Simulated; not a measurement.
# K4Na7Au4O8: the cost of one run

Method: DFT LDA, plane waves, PAW, scalar-relativistic, no spin polarisation.

### Step 1. Starting point

The cell holds 23 atoms (Au4K4Na7O8): a = 11.042 Å, b = 6.787 Å, c = 11.670 Å, α = 67.61°, β = 34.63°, γ = 77.76°.

Its coordinates follow in the input file.

### Step 2. Run 1

200 steps of 1 fs at constant energy, with velocities drawn for 2400 K.

Input file input.yaml:

```yaml
accuracy: low
crystal:
  lattice:
    - [0.0, 10.296963, 3.986195]
    - [5.493005, 0.0, 3.986195]
    - [5.493005, 10.296963, 0.0]
  atoms:
    - { symbol: K, position: [0.25, 0.75, 0.25] }
    - { symbol: K, position: [0.0, 0.5, 0.0] }
    - { symbol: Na, position: [0.916228, 0.583772, 0.317526] }
    - { symbol: Na, position: [0.583772, 0.916228, 0.182474] }
    - { symbol: Na, position: [0.932474, 0.067526, 0.333772] }
    - { symbol: Na, position: [0.067526, 0.932474, 0.666228] }
    - { symbol: Au, position: [0.0, 0.0, 0.0] }
    - { symbol: Au, position: [0.25, 0.25, 0.25] }
    - { symbol: O, position: [0.1985495, 0.3014505, 0.4483995] }
    - { symbol: O, position: [0.3016005, 0.6983995, 0.5514505] }
    - { symbol: O, position: [0.6983995, 0.3016005, 0.4485495] }
    - { symbol: O, position: [0.3014505, 0.1985495, 0.0516005] }
    - { symbol: K, position: [0.75, 0.25, 0.75] }
    - { symbol: K, position: [0.5, 0.0, 0.5] }
    - { symbol: Na, position: [0.416228, 0.083772, 0.817526] }
    - { symbol: Na, position: [0.083772, 0.416228, 0.682474] }
    - { symbol: Na, position: [0.567526, 0.432474, 0.166228] }
    - { symbol: Au, position: [0.5, 0.5, 0.5] }
    - { symbol: Au, position: [0.75, 0.75, 0.75] }
    - { symbol: O, position: [0.6985495, 0.8014505, 0.9483995] }
    - { symbol: O, position: [0.8016005, 0.1983995, 0.0514505] }
    - { symbol: O, position: [0.1983995, 0.8016005, 0.9485495] }
    - { symbol: O, position: [0.8014505, 0.6985495, 0.5516005] }
basis:
  ecutwfc: 420.0
kpoints:
  mp_grid: { grid: [2, 2, 2] }
hamiltonian:
  xc: lda
scf:
  occupations: { method: fermi_dirac, width: 0.05 }
  lower_state_search: "off"
md:
  timestep: 1
  n_steps: 200
  ensemble: nve
  temperature: 2400.0
  initial_velocities: maxwell_boltzmann
  seed: 337849
```

Launch:

```bash
> dft run input.yaml --threads 4 --pin off --max-ram 10240MiB --backend cpu --events-out ev --progress --plain --runs-dir out
```

Q: Estimate wall time and peak memory on 4 threads of Arm Neoverse V1, shared host.

About 21 min, with a peak of 1.8 GiB.
